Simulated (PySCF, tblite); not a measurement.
# C₅H₁₀BBr: geometry, infrared bands and NMR shifts

Aim: predict the infrared bands and NMR shifts of C₅H₁₀BBr (`C[C@H]1C[C@H](BBr)C1`).

Computed with tblite 0.8.0 and PySCF 2.14.0, with density-fitted response routines of our own, on a single molecule in the gas phase. Atoms count from 0, in the outputs and in this text.

### 1 The starting structure

17 atoms, charge 0, multiplicity 1; geometry from: force field or distance geometry start.

Bonds of the start (Å): C0–C1 1.50, C1–C2 1.50, C2–C3 1.50, C3–B4 1.58, B4–Br5 1.98, C3–C6 1.53, C6–C1 1.52, C0–H7 1.11, C0–H8 1.11, C0–H9 1.12, C1–H10 1.12, C2–H11 1.12, C2–H12 1.09, C3–H13 1.09, B4–H14 1.19, C6–H15 1.11, C6–H16 1.11.

### 2 Optimising the geometry with GFN2-xTB

Job settings and geometry (Å):

```
{"job": {"kind": "relax", "xc": "GFN2-xTB", "basis": "xTB"}, "charge": 0, "multiplicity": 1}
C     -1.926900    -0.942500     0.465800
C     -0.515200    -0.756900     0.004900
C     -0.256800     0.381200    -0.938400
C      0.680200     1.061500     0.010400
B      2.207500     0.876800    -0.357600
Br     3.204300    -0.660400     0.405200
C      0.305600    -0.002000     1.041700
H     -2.606700    -0.126800     0.141800
H     -2.300900    -1.912500     0.073200
H     -1.932700    -0.931300     1.581700
H     -0.011100    -1.707700    -0.305900
H     -1.159100     1.019600    -1.118900
H      0.246200     0.011900    -1.831900
H      0.387000     2.060900     0.339900
H      2.762200     1.812000    -0.834500
H      1.200200    -0.565600     1.365900
H     -0.290900     0.393800     1.895100
```

On the command line:

```sh
$ OMP_NUM_THREADS=1 python probes_run.py task.json out
```

The driver reads the jobs from task.json and runs them one after another.

**Question.** This job is followed by: GFN2-xTB harmonic vibrations, gas phase; GIAO PBE0/pcSseg-1 NMR shielding, non-relativistic, gas phase. What will the session give for the following? strongest single infrared mode (GFN2-xTB); zero-point energy (GFN2-xTB); 13C shifts against TMS (PBE0/pcSseg-1, means over atoms taken as alike); 1H shifts against TMS (PBE0/pcSseg-1, means over atoms taken as alike); 11B shifts against BF3·OEt2 (PBE0/pcSseg-1); 79Br shifts against HBr (PBE0/pcSseg-1).

As calculated:

| quantity | value |
| --- | --- |
| strongest single infrared mode (GFN2-xTB) | 1144 cm⁻¹, 129 km/mol |
| zero-point energy (GFN2-xTB) | 88.2 kcal/mol |
| 13C shifts against TMS (PBE0/pcSseg-1, means over atoms taken as alike) | 29.7, 28.2, 27.5, 25.7 ppm |
| 1H shifts against TMS (PBE0/pcSseg-1, means over atoms taken as alike) | 7.68, 2.96, 2.42, 2.34, 1.77, 1.18 ppm |
| 11B shifts against BF3·OEt2 (PBE0/pcSseg-1) | 79.3 ppm |
| 79Br shifts against HBr (PBE0/pcSseg-1) | 474 ppm |

What this shows: The optimisation took 68 steps and gained 1.006 eV; among the close pairs (by a distance rule), B4–Br5 changed most, from 1.985 to 1.863 Å. All 45 modes are real, so the xTB geometry is a minimum. Unscaled tight-binding wavenumbers are off by several per cent, some by more. Its intensities can rank the bands wrongly. At PBE0/pcSseg-1: Shielding is most anisotropic at Br5 (span 1507 ppm, paramagnetic term -977 ppm). Spin-orbit coupling is left out, which matters for shieldings and couplings at and beside the heavy atoms.

Wall time with 17 atoms in the input: PBE0/pcSseg-1 NMR shielding in PySCF, 62 s, on one thread of Arm Neoverse N1. The hosts were shared with other jobs.
